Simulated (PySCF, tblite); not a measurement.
# C₆H₅SSe radical: geometry, infrared bands and EPR parameters

Wanted: the infrared bands and EPR parameters of C₆H₅SSe radical (`C=C1[Se][CH]C(=S)C1=C`), by calculation.

Programs: tblite 0.8.0 and PySCF 2.14.0, with density-fitted response routines of our own. Each step states its level of theory. These are calculated values for one molecule in the gas phase, unless marked as measured. Atoms count from 0, in the outputs and in this text.

**1. The starting structure**

13 atoms, charge 0, multiplicity 2; geometry from: force field or distance geometry start.

Bonds of the start (Å): C0–C1 1.35, C1–Se2 1.94, Se2–C3 1.99, C3–C4 1.48, C4–S5 1.66, C4–C6 1.44, C6–C7 1.35, C6–C1 1.45, C0–H8 1.10, C0–H9 1.08, C3–H10 1.10, C7–H11 1.07, C7–H12 1.08.

**2. Relaxing the molecule with GFN2-xTB**

What the job is given:

```
{"job": {"kind": "relax", "xc": "GFN2-xTB", "basis": "xTB"}, "charge": 0, "multiplicity": 2}
C      1.838200    -1.154000     0.136600
C      0.525300    -0.846200     0.129700
Se    -0.938600    -2.111800     0.270000
C     -2.282400    -0.684500    -0.078800
C     -1.493000     0.445200     0.473800
S     -2.209700     1.578800     1.447800
C     -0.117700     0.451200     0.043100
C      0.562500     1.529800    -0.390900
H      2.122500    -2.212200     0.215700
H      2.582600    -0.370400     0.066000
H     -2.305900    -0.560300    -1.172900
H      0.115100     2.496000    -0.477400
H      1.596700     1.438900    -0.680500
```

Launch:

```
$ OMP_NUM_THREADS=1 python probes_run.py task.json out
```

The driver reads the jobs from task.json and runs them one after another.

Log:

```text
step      E/eV     max force
  0    -588.89108    2.256
  1    -589.05058    1.711
  2    -589.18544    1.195
  3    -589.30470    1.424
  4    -589.41455    0.967
  5    -589.49209    0.997
  6    -589.58029    1.107
  7    -589.71125    1.607
  8    -589.87273    1.525
  9    -589.99635    1.469
 10    -590.02489    2.783
 11    -590.17190    1.190
 12    -590.23898    0.967
 13    -590.35592    0.943
 14    -590.49490    1.060
 15    -590.61321    0.988
 16    -590.67107    0.737
 17    -590.71673    0.653
 18    -590.76824    0.718
 19    -590.81393    0.516
 20    -590.85285    0.447
 21    -590.88454    0.455
 22    -590.91737    0.524
 23    -590.94010    0.363
 24    -590.95125    0.282
 25    -590.95778    0.242
 26    -590.96394    0.214
 27    -590.96854    0.165
 28    -590.97135    0.129
 29    -590.97288    0.102
 30    -590.97394    0.086
 31    -590.97493    0.093
 32    -590.97606    0.105
 33    -590.97753    0.135
 34    -590.97934    0.115
 35    -590.98128    0.125
 36    -590.98345    0.117
 37    -590.98601    0.131
 38    -590.98896    0.150
 39    -590.99194    0.146
 40    -590.99465    0.138
 41    -590.99702    0.128
 42    -590.99928    0.137
 43    -591.00157    0.117
 44    -591.00333    0.095
 45    -591.00456    0.080
 46    -591.00598    0.111
 47    -591.00816    0.141
 48    -591.01078    0.140
 49    -591.01308    0.114
 50    -591.01475    0.097
 51    -591.01621    0.115
 52    -591.01805    0.130
 53    -591.01999    0.152
 54    -591.02114    0.098
 55    -591.02207    0.070
 56    -591.02251    0.061
 57    -591.02303    0.057
 58    -591.02336    0.036
 59    -591.02369    0.036
 60    -591.02382    0.035
 61    -591.02397    0.038
 62    -591.02410    0.037
 63    -591.02423    0.032
 64    -591.02434    0.031
 65    -591.02442    0.021
 66    -591.02446    0.016
 67    -591.02448    0.016
 68    -591.02451    0.018
 69    -591.02455    0.017
 70    -591.02459    0.011
 71    -591.02461    0.007
```

Along the way: (not every step is listed)

| step | energy from step 0 (eV) | largest force (eV/Å) |
| --- | --- | --- |
| 0 | 0.0000 | 2.2563 |
| 1 | -0.1595 | 1.7111 |
| 2 | -0.2944 | 1.1949 |
| 3 | -0.4136 | 1.4242 |
| 4 | -0.5235 | 0.9674 |
| 5 | -0.6010 | 0.9966 |
| 6 | -0.6892 | 1.1066 |
| 7 | -0.8202 | 1.6067 |
| 8 | -0.9817 | 1.5252 |
| 13 | -1.4648 | 0.9426 |
| 18 | -1.8772 | 0.7181 |
| 23 | -2.0490 | 0.3628 |
| 28 | -2.0803 | 0.1294 |
| 33 | -2.0865 | 0.1352 |
| 38 | -2.0979 | 0.1499 |
| 43 | -2.1105 | 0.1167 |
| 48 | -2.1197 | 0.1402 |
| 53 | -2.1289 | 0.1525 |
| 58 | -2.1323 | 0.0364 |
| 63 | -2.1332 | 0.0323 |
| 66 | -2.1334 | 0.0158 |
| 67 | -2.1334 | 0.0164 |
| 68 | -2.1334 | 0.0180 |
| 69 | -2.1335 | 0.0168 |
| 70 | -2.1335 | 0.0114 |
| 71 | -2.1335 | 0.0075 |

Distances of close pairs at the start and the end, largest changes first:

| bond | before (Å) | after (Å) | change (Å) |
| --- | --- | --- | --- |
| Se2–C3 | 1.991 | 1.852 | -0.139 |
| C3–C4 | 1.485 | 1.370 | -0.115 |
| C4–S5 | 1.658 | 1.692 | +0.035 |
| C3–H10 | 1.101 | 1.076 | -0.025 |
| C4–C6 | 1.441 | 1.465 | +0.023 |
| C0–H8 | 1.099 | 1.077 | -0.022 |
| C0–C1 | 1.349 | 1.331 | -0.017 |
| C1–C6 | 1.451 | 1.466 | +0.016 |

The end geometry stands in the next job.

**3. Vibrational analysis with GFN2-xTB**

What the job is given:

```
{"job": {"kind": "ir", "xc": "GFN2-xTB", "basis": "xTB"}, "charge": 0, "multiplicity": 2}
C      1.845231    -1.205914    -0.037255
C      0.560030    -0.860631    -0.008637
Se    -0.843073    -2.178957     0.030819
C     -2.042772    -0.767815     0.049826
C     -1.473454     0.477630     0.031063
S     -2.412720     1.885117     0.044525
C     -0.009263     0.490677    -0.002386
C      0.706508     1.618214    -0.027087
H      2.153230    -2.237807    -0.040010
H      2.628802    -0.468052    -0.057614
H     -3.103579    -0.948372     0.075378
H      0.205698     2.571907    -0.023529
H      1.780975     1.624488    -0.052821
```

Log:

```text
mode    cm-1     km/mol
  1      50.7      0.30
  2     151.6      1.46
  3     214.6      3.07
  4     257.8      0.98
  5     300.6      0.05
  6     319.9      0.02
  7     349.3      0.94
  8     404.7      1.08
  9     437.7      1.20
 10     562.3      0.08
 11     569.9      0.07
 12     668.0      7.64
 13     703.2      0.46
 14     720.4     23.07
 15     732.4      8.15
 16     764.6      2.37
 17     866.1     21.99
 18     881.5      1.56
 19     886.9     28.20
 20     985.1      1.42
 21    1060.6     11.61
 22    1120.0     16.74
 23    1242.4      7.12
 24    1358.0     30.20
 25    1384.4     34.02
 26    1400.2     14.04
 27    1622.2      7.88
 28    1636.1     10.68
 29    3100.7      1.66
 30    3107.7      0.66
 31    3108.7      7.02
 32    3127.9      8.20
 33    3147.5     12.58
```

Which atoms move in the most intense modes:

| cm⁻¹ | km/mol | atoms |
| --- | --- | --- |
| 720 | 23.1 | C3 73 %, H10 12 % |
| 866 | 22.0 | H8 40 %, H9 34 %, C0 22 % |
| 887 | 28.2 | H11 40 %, H12 34 %, C7 23 % |
| 1120 | 16.7 | H10 47 %, C1 13 % |
| 1358 | 30.2 | H12 24 %, H11 23 %, H8 16 %, H9 13 % |
| 1384 | 34.0 | C4 46 %, C3 33 % |
| 1400 | 14.0 | H8 25 %, H9 21 %, H11 20 %, H12 19 % |
| 3148 | 12.6 | H12 72 %, H11 18 % |

**4. g tensor and hyperfine couplings: B3LYP/def2-TZVP-core+pcH-1**

The job, as its differences from that of step 3:

```diff
@@ -1,2 +1,2 @@
-{"job": {"kind": "ir", "xc": "GFN2-xTB", "basis": "xTB"}, "charge": 0, "multiplicity": 2}
+{"job": {"kind": "epr", "basis": "pcH-1"}, "charge": 0, "multiplicity": 2}
 C      1.845231    -1.205914    -0.037255
```

With the program's defaults for keys left out, this is: UKS B3LYP, def2-TZVP-core on Se, pcH-1 on C H S, non-relativistic, mean-field spin-orbit, GIAO.

Log:

```text
UKS, coarse grid
  cycle   1  E = -3031.25530700  |g| = 1.51e+00
  cycle   2  E = -3029.93246031  |g| = 1.52e+00
  cycle   3  E = -3030.35186974  |g| = 1.19e+00
  cycle   4  E = -3031.35879375  |g| = 2.05e-01
  cycle   5  E = -3031.34284862  |g| = 2.82e-01
  cycle   6  E = -3031.38605804  |g| = 3.33e-02
  cycle   7  E = -3031.38657184  |g| = 2.58e-02
  cycle   8  E = -3031.38692318  |g| = 1.11e-02
  cycle   9  E = -3031.38701869  |g| = 5.89e-03
  cycle  10  E = -3031.38704962  |g| = 2.96e-03
  cycle  11  E = -3031.38705832  |g| = 1.45e-03
  cycle  12  E = -3031.38705981  |g| = 6.49e-04
UKS, final grid
  cycle   1  E = -3031.38706375  |g| = 6.78e-04
  cycle   2  E = -3031.38706389  |g| = 1.07e-03
  cycle   3  E = -3031.38706458  |g| = 2.79e-04
  cycle   4  E = -3031.38706480  |g| = 2.49e-04
  cycle   5  E = -3031.38706513  |g| = 1.29e-04
  cycle   6  E = -3031.38706517  |g| = 6.68e-05
  cycle   7  E = -3031.38706518  |g| = 3.14e-05
  cycle   8  E = -3031.38706518  |g| = 1.61e-05
E = -3031.38706518 Eh   <S^2> = 0.7660 (exact 0.7500)
g shifts (ppm)      1          2          3
  rmc          -216       -216       -216
  gc            -15         46         50
  oz_so        -210      19802      89664
  total        -442      19656      89522
hyperfine (MHz)  atom isotope    a_iso     a_fc   dipolar eigenvalues
    0   13C       2.93       3.02     -3.25     -2.87      6.12
    1   13C      -5.19      -5.30     -2.49      0.62      1.87
    2  77Se      -0.53       9.50   -102.77    -84.69    187.46
    3   13C      32.89      31.54    -30.80    -29.29     60.10
    4   13C     -22.25     -22.69     -6.77      1.90      4.86
    5   33S      16.49      11.81    -52.25    -51.93    104.19
    6   13C       1.00       1.04     -0.84     -0.27      1.12
    7   13C      -2.42      -2.37     -2.55      0.88      1.68
    8    1H      -2.65      -2.65     -0.82     -0.65      1.48
    9    1H      -3.06      -3.05     -1.46     -0.58      2.04
   10    1H     -23.40     -23.65    -11.66     -2.62     14.29
   11    1H       0.64       0.75     -2.34     -1.39      3.73
   12    1H       0.90       0.92     -0.77      0.13      0.64
```

Wall time 4.2 min (1 thread of Arm Neoverse V1, shared host); peak memory 1.4 GiB.

Principal g values 2.00188, 2.02198, 2.09184; g(iso) = 2.03856, against 2.00232 for a free electron.

Hyperfine couplings, nucleus by nucleus at this fixed geometry (no averaging over rotations):

| nuclei | isotope | a(iso) (MHz) | a(iso) (G, at g = 2.0023) | largest dipolar term (MHz) |
| --- | --- | --- | --- | --- |
| C3 | 13C | 32.9 | 11.7 | 60.1 |
| H10 | 1H | -23.4 | -8.4 | 14.3 |
| C4 | 13C | -22.2 | -7.9 | -6.8 |
| S5 | 33S | 16.5 | 5.9 | 104.2 |
| C1 | 13C | -5.2 | -1.9 | -2.5 |
| H9 | 1H | -3.1 | -1.1 | 2.0 |
| C0 | 13C | 2.9 | 1.0 | 6.1 |
| H8 | 1H | -2.6 | -0.9 | 1.5 |
| C7 | 13C | -2.4 | -0.9 | -2.6 |
| C6 | 13C | 1.0 | 0.4 | 1.1 |
| H12 | 1H | 0.9 | 0.3 | -0.8 |
| H11 | 1H | 0.6 | 0.2 | 3.7 |
| Se2 | 77Se | -0.5 | -0.2 | 187.5 |

Mulliken spin populations:

C0 0.04; C1 -0.02; Se2 0.17; C3 0.35; C4 -0.10; S5 0.58; C6 0.01; C7 -0.01; H8 0.00; H9 0.00; H10 -0.02; H11 0.00; H12 0.00

In first order the couplings over 0.8 MHz of 1H give 16 distinct lines over 10.7 G.

The fields below are evaluated on a grid from the run's orbitals.

ELF in a plane through or near 13 of the atoms.

Ten even steps from '0' (0.00) to '9' (1.00):
```
0000000000000000000000000000
0000000000000000000000000000
0000000000000000000000000000
0000000000000488200121000000
0000000058733899701675310000
0000000299996899604998741000
0000000199993378217977764100
0000011006873473025375287410
0000599950016425658713898530
0000799993137338762757887520
0000389975646965523511244200
0000025562833540475542100000
0000389995558854735599950000
0000699993025254576899981000
0000399970034447243389950000
0000013300047423631001100000
0000000000037888620000000000
0000000000013554200000000000
0000000000000111000000000000
0000000000000000000000000000
```
The map spans 10.8 Å across and 10.3 Å up, centred on the molecule. Atoms in the plane (x, y in Å): C0 (-2.1, -0.7), C1 (-0.7, -0.7), Se2 (0.3, -2.3), C3 (1.8, -1.2), C4 (1.5, 0.1), S5 (2.8, 1.3), C6 (0.1, 0.5), C7 (-0.3, 1.7), H8 (-2.6, -1.7), H9 (-2.7, 0.2), H10 (2.8, -1.7), H11 (0.4, 2.5), H12 (-1.3, 2.0).

log10 of the density (e/Å³) in the same plane.

Ten even steps from '0' (-4.0) to '9' (2.1):
```
0000000000000000000000000000
0000000000000000000000000000
0000000000111222111111000000
0000000012233344322222211000
0000001234445555443444332100
0000011345666676544555543220
0000012346777876555666654321
0001223345567766556698664331
0001344554456776666677654331
0012356765556787788665554321
0012356676667666677655443220
0012355697779665677655432110
0012356766666666678766542100
0002345655456788666666532100
0001244544456899655554432000
0000122333345666654333211000
0000001112334555443211100000
0000000001223343322100000000
0000000000112222211000000000
0000000000111111100000000000
```
The map spans 10.8 Å across and 10.3 Å up, centred on the molecule. Atoms in the plane (x, y in Å): C0 (-2.1, -0.7), C1 (-0.7, -0.7), Se2 (0.3, -2.3), C3 (1.8, -1.2), C4 (1.5, 0.1), S5 (2.8, 1.3), C6 (0.1, 0.5), C7 (-0.3, 1.7), H8 (-2.6, -1.7), H9 (-2.7, 0.2), H10 (2.8, -1.7), H11 (0.4, 2.5), H12 (-1.3, 2.0).

On the surface of density 0.002 e/bohr³ the electrostatic potential runs from -1.07 V near S5 to 1.38 V near H10.

The spin density lies nearest to S5 46 %; C3 22 %; Se2 17 %.

**5. What came out**

```
                                                                  quantity                 value
                                 strongest single infrared mode (GFN2-xTB)  1384 cm⁻¹, 34 km/mol
                                              zero-point energy (GFN2-xTB)         53.2 kcal/mol
                                                            g(iso) (B3LYP)               2.03856
                                                                      ⟨S²⟩    0.766 (exact 0.75)
                                                            largest a(iso)   13C on C3, 32.9 MHz
potential on the surface of density 0.002 e/bohr³, 1st and 99th percentile    -1.07 V and 1.38 V
```

What this shows: The optimisation took 71 steps and gained 2.134 eV; among the close pairs (by a distance rule), Se2–C3 changed most, from 1.991 to 1.852 Å. No mode is imaginary among the 33: a minimum at this level. The strongest single mode, at 1384 cm⁻¹, moves mainly C4 and C3. Unscaled tight-binding wavenumbers are off by several per cent, some by more. Its intensities can rank the bands wrongly. S5 carries the largest spin population, 0.58 e. The isotropic g lies 36.2 ppt above the free-electron value. The hyperfine terms hold no scalar relativity, which the heavier nuclei need. The conformer search found further structures of the same energy, which may be mirror or relabelled copies of this one.
